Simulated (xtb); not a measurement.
# CH6BFO2Si (SMILES COB(F)O[SiH3]) at GFN1-xTB, part 2 of 2

xtb 6.7.1. Earlier steps stand in the parts before.

## (3) The triplet

The input, mol.coord:

```
$coord
     -2.606310271084     -2.733110894046      1.820373175852  c
     -0.843195796808     -1.185047252753      0.539894753806  o
     -0.688805172426      1.340382740197      0.899131690097  b
     -2.224396621297      2.522595403763      2.510879101790  f
      1.037270669807      2.723095345586     -0.378134197538  o
      3.181542903420      1.842482971510     -2.475541223260  si
     -3.806853278059     -1.635557960864      3.088379405476  h
     -1.578866177125     -4.150783432741      2.910745149761  h
     -3.784554509788     -3.691768957069      0.424999405428  h
      4.973759160015      0.014928836385     -1.329800273899  h
      4.543279548825      4.165523296513     -3.237856741934  h
      1.943205373953      0.682947021440     -4.708630584730  h
$end
```

On the command line:

```bash
$ xtb mol.coord -c 0 -u 2 --grad --gfn 1 | tee run.log
```

Standard output:

```text
* xtb version 6.7.1
   ID    Z sym.   atoms
    1    6 c      1
    2    8 o      2, 5
    3    5 b      3
    4    9 f      4
    5   14 si     6
    6    1 h      7-12

           -------------------------------------------------
          |                Calculation Setup                |
           -------------------------------------------------

          program call               : xtb mol.coord -c 0 -u 2 --grad --gfn 1
          coordinate file            : mol.coord
          omp threads                :                     1

           -------------------------------------------------
          |                 G F N 1 - x T B                 |
           -------------------------------------------------

      * Hamiltonian:
        H0-scaling (s, p, d)           1.850000    2.250000    2.000000
        zeta-weighting                 0.000000
      * Dispersion:
        s8                             2.400000
        a1                             0.630000
        a2                             5.000000
        s9                             0.000000
      * Repulsion:
        kExp                           1.500000
        rExp                           1.000000
      * Coulomb:
        alpha                          2.000000
        third order                    atomic
        anisotropic                    false
      * Halogen bond correction:
        rad-scale                      1.300000
        damping                        0.440000

          ...................................................
          :                      SETUP                      :
          :.................................................:
          :  # basis functions                  42          :
          :  # atomic orbitals                  41          :
          :  # shells                           25          :
          :  # electrons                        36          :
          :  # halogen bonds                     0          :
          :  max. iterations                   250          :
          :  Hamiltonian                  GFN1-xTB          :
          :  restarted?                      false          :
          :  GBSA solvation                  false          :
          :  PC potential                    false          :
          :  electronic temp.          300.0000000     K    :
          :  accuracy                    1.0000000          :
          :  -> integral cutoff          0.2500000E+02      :
          :  -> integral neglect         0.1000000E-07      :
          :  -> SCF convergence          0.1000000E-05 Eh   :
          :  -> wf. convergence          0.2000000E-04 e    :
          :  Broyden damping             0.4000000          :
          :  net charge                          0          :
          :  unpaired electrons                  2          :
          ...................................................

 iter      E             dE          RMSdq      gap      omega  full diag
   1    -22.8649318 -0.228649E+02  0.775E+00    0.60       0.0  T
   2    -22.8896654 -0.247336E-01  0.504E+00    1.43       1.0  T
   3    -22.9599158 -0.702503E-01  0.356E+00    0.40       1.0  T
   4    -23.0824801 -0.122564E+00  0.325E+00    0.77       1.0  T
   5    -23.0617190  0.207611E-01  0.346E+00    0.97       1.0  T
   6    -23.0506669  0.110521E-01  0.222E+00    0.35       1.0  T
   7    -23.2225213 -0.171854E+00  0.147E+00    0.22       1.0  T
   8    -23.2277393 -0.521794E-02  0.127E+00    0.21       1.0  T
   9    -23.1310567  0.966826E-01  0.236E+00    0.33       1.0  T
  10    -23.2400140 -0.108957E+00  0.670E-01    0.15       1.0  T
  11    -23.2294858  0.105283E-01  0.110E+00    0.18       1.0  T
  12    -23.2415645 -0.120787E-01  0.441E-01    0.13       1.0  T
  13    -23.2429987 -0.143423E-02  0.326E-01    0.10       1.0  T
  14    -23.2437996 -0.800832E-03  0.231E-01    0.08       1.0  T
  15    -23.2432846  0.514975E-03  0.244E-01    0.03       1.0  T
  16    -23.2441615 -0.876940E-03  0.123E-01    0.05       1.0  T
  17    -23.2445307 -0.369145E-03  0.254E-02    0.06       1.1  T
  18    -23.2445368 -0.612141E-05  0.973E-03    0.06       3.0  T
  19    -23.2445370 -0.155544E-06  0.107E-02    0.06       2.7  T
  20    -23.2445327  0.423763E-05  0.196E-02    0.06       1.5  T
  21    -23.2445387 -0.600394E-05  0.519E-03    0.06       5.6  T
  22    -23.2445392 -0.460856E-06  0.123E-03    0.06      23.6  T
  23    -23.2445392 -0.245284E-07  0.566E-04    0.06      51.0  T
  24    -23.2445392 -0.408544E-08  0.253E-04    0.06     114.3  T
  25    -23.2445392 -0.119336E-08  0.220E-05    0.06    1310.8  T
  26    -23.2445392 -0.127081E-10  0.985E-06    0.06    2930.5  T

   *** convergence criteria satisfied after 26 iterations ***

         #    Occupation            Energy/Eh            Energy/eV
      -------------------------------------------------------------
         1        2.0000           -0.8128698             -22.1193
       ...           ...                  ...                  ...
        13        2.0000           -0.5117449             -13.9253
        14        2.0000           -0.4971470             -13.5281
        15        2.0000           -0.4797481             -13.0546
        16        2.0000           -0.4720441             -12.8450
        17        1.5089           -0.4613804             -12.5548
        18        1.4911           -0.4613129             -12.5530
        19        0.7661           -0.1600166              -4.3543 (HOMO)
        20        0.2339           -0.1577626              -4.2929 (LUMO)
        21                         -0.1370018              -3.7280
        22                         -0.1270202              -3.4564
        23                         -0.1085407              -2.9535
        24                         -0.0718333              -1.9547
       ...                                ...                  ...
        41                          1.3223771              35.9837
      -------------------------------------------------------------
                  HL-Gap            0.0022540 Eh            0.0613 eV
             Fermi-level           -0.3101181 Eh           -8.4387 eV

 transition dipole moment (au) for excitation:          18          19
     X       Y       Z
   0.0815   0.2440  -0.0231  total (au/Debye):    0.258   0.656
 dE (eV)             :    8.199
 oscillator strength :  0.18948E-01

 SCC (total)                   0 d,  0 h,  0 min,  0.025 sec
 SCC setup                      ...        0 min,  0.000 sec (  0.436%)
 Dispersion                     ...        0 min,  0.000 sec (  0.221%)
 classical contributions        ...        0 min,  0.000 sec (  0.050%)
 integral evaluation            ...        0 min,  0.003 sec ( 12.501%)
 iterations                     ...        0 min,  0.011 sec ( 43.526%)
 molecular gradient             ...        0 min,  0.006 sec ( 25.300%)
 printout                       ...        0 min,  0.004 sec ( 17.894%)

         :::::::::::::::::::::::::::::::::::::::::::::::::::::
         ::                     SUMMARY                     ::
         :::::::::::::::::::::::::::::::::::::::::::::::::::::
         :: total energy             -23.095507072191 Eh    ::
         :: gradient norm              0.061142058873 Eh/a0 ::
         :: HOMO-LUMO gap              0.061333641570 eV    ::
         ::.................................................::
         :: SCC energy               -23.244539209882 Eh    ::
         :: -> electrostatic           0.088387795353 Eh    ::
         :: repulsion energy           0.152501810811 Eh    ::
         :: dispersion energy         -0.003469673120 Eh    ::
         :: halogen bond corr.         0.000000000000 Eh    ::
         :: add. restraining           0.000000000000 Eh    ::
         :: total charge              -0.000000000099 e     ::
         :::::::::::::::::::::::::::::::::::::::::::::::::::::

           -------------------------------------------------
          |                Property Printout                |
           -------------------------------------------------

    * Orbital Energies and Occupations

         #    Occupation            Energy/Eh            Energy/eV
      -------------------------------------------------------------
         1        2.0000           -0.8128698             -22.1193
       ...           ...                  ...                  ...
         7        2.0000           -0.5909342             -16.0801
         8        2.0000           -0.5842696             -15.8988
         9        2.0000           -0.5619965             -15.2927
        10        2.0000           -0.5520226             -15.0213
        11        2.0000           -0.5337080             -14.5229
        12        2.0000           -0.5177301             -14.0882
        13        2.0000           -0.5117449             -13.9253
        14        2.0000           -0.4971470             -13.5281
        15        2.0000           -0.4797481             -13.0546
        16        2.0000           -0.4720441             -12.8450
        17        1.5089           -0.4613804             -12.5548
        18        1.4911           -0.4613129             -12.5530
        19        0.7661           -0.1600166              -4.3543 (HOMO)
        20        0.2339           -0.1577626              -4.2929 (LUMO)
        21                         -0.1370018              -3.7280
        22                         -0.1270202              -3.4564
        23                         -0.1085407              -2.9535
        24                         -0.0718333              -1.9547
        25                         -0.0712139              -1.9378
        26                         -0.0704846              -1.9180
        27                         -0.0638455              -1.7373
        28                         -0.0584675              -1.5910
        29                          0.0414581               1.1281
        30                          0.0555154               1.5107
       ...                                ...                  ...
        41                          1.3223771              35.9837
      -------------------------------------------------------------
                  HL-Gap            0.0022540 Eh            0.0613 eV
             Fermi-level           -0.3101181 Eh           -8.4387 eV

  Mulliken/CM5 charges         n(s)   n(p)   n(d)
     1      0.17559  0.06269   0.967  2.858  0.000
     2     -0.47234 -0.49849   1.662  4.811  0.000
     3      0.69460  0.56252   0.703  1.603  0.000
     4     -0.34077 -0.28877   1.801  5.539  0.000
     5     -0.42598 -0.40750   1.647  4.779  0.000
     6      0.17141 -0.06309   1.101  1.773  0.955
     7      0.03232  0.09575   0.968  0.000  0.000
     8      0.02446  0.08441   0.976  0.000  0.000
     9      0.02446  0.08442   0.976  0.000  0.000
    10      0.03818  0.12203   0.962  0.000  0.000
    11      0.03987  0.12396   0.960  0.000  0.000
    12      0.03820  0.12206   0.962  0.000  0.000

Wiberg/Mayer (AO) data.
largest (>0.10) Wiberg bond orders for each atom

 ---------------------------------------------------------------------------
     #   Z sym  total        # sym  WBO       # sym  WBO       # sym  WBO
 ---------------------------------------------------------------------------
     1   6      3.906 --     7      0.982     9      0.981     8      0.981
                             2      0.936
     2   8      2.144 --     3      1.060     1      0.936
     3   5      3.063 --     2      1.060     5      0.988     4      0.930
     4   9      1.035 --     3      0.930
     5   8      2.368 --     6      1.271     3      0.988
     6  14      3.515 --     5      1.271    11      0.714    10      0.706
                            12      0.706
     7   1      1.012 --     1      0.982
     8   1      1.013 --     1      0.981
     9   1      1.013 --     1      0.981
    10   1      0.746 --     6      0.706
    11   1      0.756 --     6      0.714
    12   1      0.746 --     6      0.706
 ---------------------------------------------------------------------------

Topologies differ in total number of bonds
Writing topology from bond orders to xtbtopo.mol

 dipole moment from electron density (au)
     X       Y       Z
   0.0077  -0.7843  -0.1611  total (Debye):    2.035

           -------------------------------------------------
          | TOTAL ENERGY              -23.095507072191 Eh   |
          | GRADIENT NORM               0.061142058873 Eh/α |
          | HOMO-LUMO GAP               0.061333641570 eV   |
           -------------------------------------------------

------------------------------------------------------------------------
------------------------------------------------------------------------
 total:
 * wall-time:     0 d,  0 h,  0 min,  0.037 sec
 *  cpu-time:     0 d,  0 h,  0 min,  0.033 sec
 * ratio c/w:     0.896 speedup
 SCF:
 * wall-time:     0 d,  0 h,  0 min,  0.025 sec
 *  cpu-time:     0 d,  0 h,  0 min,  0.025 sec
 * ratio c/w:     0.996 speedup
```

Standard error:

```text
normal termination of xtb
```

It took 0.054 s on 1 thread of Arm Neoverse N1, shared host.

## (4) Summary of results

This closing draws on all 2 parts.

Level: GFN1-xTB.

| quantity | value |
| --- | --- |
| singlet: total energy | -23.38069 Eh |
| singlet: dipole moment | 2.31 D |
| singlet: HOMO energy | -12.32 eV |
| singlet: LUMO energy | -5.03 eV |
| singlet: HOMO–LUMO gap | 7.29 eV |
| singlet: dispersion energy | -9.11 kJ/mol |
| singlet: largest force on an atom | 1.254 eV/Å |
| triplet: total energy | -23.09551 Eh |
| triplet: dipole moment | 2.04 D |
| triplet: HOMO energy (partly filled) | -4.35 eV |
| triplet: LUMO energy | -4.29 eV |
| triplet: dispersion energy | -9.11 kJ/mol |
| triplet: largest force on an atom | 2.494 eV/Å |
| vertical energy of the triplet above the singlet | 7.760 eV |

What this shows: The method runs without spin polarisation, so open shells lack the exchange term that lowers high spin: such gaps come out too high and can have the wrong sign. The largest force (singlet) is 1.25 eV/Å: the shape isn't a stationary point for this species at this level. At this shape the triplet lies 7.76 eV (179 kcal/mol) above the singlet.
